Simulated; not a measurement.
# C2H4Br: rigid scan of one bond length, by script

The task is a rigid scan of one bond length, for C2H4Br.

Program: an electronic-structure code through its Python package. Level of theory: CAM-B3LYP/def2-SVP. These are calculated values, not measurements.

## (1) The structure

Bond lengths: C1–C2 1.519 Å, C2–Br3 1.937 Å, C1–H4 1.111 Å, C1–H5 1.110 Å, C1–H6 1.110 Å, C2–H7 1.110 Å. Angles: C1–C2–Br3 110.4°, C1–C2–H7 110.0°, Br3–C2–H7 109.4°, C2–C1–H4 110.1°, C2–C1–H5 109.4°, C2–C1–H6 109.8°, H4–C1–H5 109.1°, H4–C1–H6 109.5°, H5–C1–H6 108.9°.

No structure file is read: the coordinates are typed or built in the script.

## (2) The code

File scan.py:

```python
'''Stretching a bond of C2H4Br, the rest held rigid.'''

import dft as az
import numpy as np

SETTINGS = {
    'basis': 'def2-SVP',
    'xc': 'cam_b3lyp',
}

GEOMETRY = '''
C    -0.64960   -0.18530    0.05480
C     0.65040    0.33410   -0.53420
Br    2.16010   -0.62910    0.20480
H    -0.65410   -0.04340    1.15620
H    -1.50280    0.37070   -0.38630
H    -0.76470   -1.26410   -0.17990
H     0.76070    1.41710   -0.31540
'''

mol = az.Crystal.molecule()
for line in GEOMETRY.strip().splitlines():
    symbol, *xyz = line.split()
    mol = mol.atom(symbol, [float(v) for v in xyz])

symbols = [site.symbol for site in mol.cartesian_sites]
start = np.array([site.position_ang for site in mol.cartesian_sites])
axis = (start[6] - start[1]) / np.linalg.norm(start[6] - start[1])
moving = [6]
lengths, energies = [0.977, 1.022, 1.066, 1.11, 1.155, 1.199, 1.244, 1.31], []
for length in lengths:
    xyz = start.copy()
    xyz[moving] += (length - np.linalg.norm(start[6] - start[1])) * axis
    point = az.Crystal.molecule()
    for symbol, place in zip(symbols, xyz):
        point = point.atom(symbol, place.tolist())
    base = (
        point.calculation()
        .basis(gaussian=SETTINGS['basis'])
        .functional(SETTINGS['xc'])
        .spin('collinear', total=1)
        .accuracy('medium')
    )
    r = base.run(threads=1, pin='off').report
    energies.append(r['free_energy_ev'])
    print(f'r = {length:6.3f} A  E = {energies[-1]:.5f} eV  <S^2> = {abs(r["mean_field"]["state"]["spin_squared"]):.3f}')

# quartic fit about the minimum
fit = np.polynomial.Polynomial.fit(lengths, np.array(energies) - min(energies), 4).convert()
roots = [r.real for r in fit.deriv().roots() if abs(r.imag) < 1e-9 and fit.deriv(2)(r.real) > 0]
r_e = min(roots, key=lambda r: abs(r - lengths[int(np.argmin(energies))]))
print(f'minimum of the fit at {r_e:.4f} A, force constant {fit.deriv(2)(r_e):.2f} eV/A^2')
```

## (3) The calls as engine input

The package turns the script's settings into the engine's input (first run):

```yaml
crystal:
  periodic: [false, false, false]
  atoms:
    - { symbol: C, position_ang: [-0.6496, -0.1853, 0.0548] }
    - { symbol: C, position_ang: [0.6504, 0.3341, -0.5342] }
    - { symbol: Br, position_ang: [2.1601, -0.6291, 0.2048] }
    - { symbol: H, position_ang: [-0.6541, -0.0434, 1.1562] }
    - { symbol: H, position_ang: [-1.5028, 0.3707, -0.3863] }
    - { symbol: H, position_ang: [-0.7647, -1.2641, -0.1799] }
    - { symbol: H, position_ang: [0.7474512481303542, 1.2870147935192529, -0.34168129563987765] }
accuracy: medium
basis:
  gaussian:
    orbitals: def2-SVP
hamiltonian:
  xc: cam_b3lyp
magnetization:
  spin_polarized: true
  initial_magnetization: 1.0
```

## (4) Launch

Launch:

```sh
$ python scan.py
```

Log:

```text
r =  0.977 A  E = -72175.41304 eV  <S^2> = 0.754
r =  1.022 A  E = -72175.61696 eV  <S^2> = 0.754
r =  1.066 A  E = -72175.71295 eV  <S^2> = 0.754
r =  1.110 A  E = -72175.72926 eV  <S^2> = 0.754
r =  1.155 A  E = -72175.68213 eV  <S^2> = 0.754
r =  1.199 A  E = -72175.58813 eV  <S^2> = 0.754
r =  1.244 A  E = -72175.45490 eV  <S^2> = 0.754
r =  1.310 A  E = -72175.21106 eV  <S^2> = 0.754
minimum of the fit at 1.0980 A, force constant 34.33 eV/A^2
```

Run time: 35 s. Hardware: 1 thread of Arm Neoverse V1, shared host; peak memory 0.3 GiB.

## (5) What changed from run to run

The engine's inputs for some of the other runs:

Run 3, against run 1:

```diff
@@ -10 +10 @@
-    - { symbol: H, position_ang: [0.7474512481303542, 1.2870147935192529, -0.34168129563987765] }
+    - { symbol: H, position_ang: [0.7562921499559443, 1.373820747074231, -0.3241437678117805] }
```

Run 4, against run 1:

```diff
@@ -10 +10 @@
-    - { symbol: H, position_ang: [0.7474512481303542, 1.2870147935192529, -0.34168129563987765] }
+    - { symbol: H, position_ang: [0.7606629328809552, 1.4167360499553439, -0.3154735293349684] }
```

Run 6, against run 1:

```diff
@@ -10 +10 @@
-    - { symbol: H, position_ang: [0.7474512481303542, 1.2870147935192529, -0.34168129563987765] }
+    - { symbol: H, position_ang: [0.7695038347065453, 1.5035420035103217, -0.29793600150687133] }
```

## (6) What each run gave

From the records of these 8 runs:

```csv
run,distance (Å),energy from run 4 (eV),<S²>,SCF cycles,CPU time (s)
1,0.98,0.3162,0.75,19,4.3
2,1.02,0.1123,0.75,19,4.3
3,1.07,0.0163,0.75,19,4.3
4,1.11,0.0000,0.75,19,4.3
5,1.16,0.0471,0.75,19,4.2
6,1.20,0.1411,0.75,19,4.2
7,1.24,0.2744,0.75,19,4.2
8,1.31,0.5182,0.75,21,4.3
```

## (7) Summary of results

```
                        quantity     value
bond length at the fit's minimum  1.0980 Å
                   runs compared         8
                 range of energy  0.518 eV
      lowest point, distance (Å)      1.11
```

What this shows: The lowest point, at 1.11, lies inside the range. The ends stand 0.316 and 0.518 eV above it. The distance scanned is the script's pair 1, 6. The rest of the molecule is held rigid at a force-field or estimated start geometry, and the basis set is modest; single-reference methods fail as a bond breaks. The species is open-shell (spin multiplicity 2).
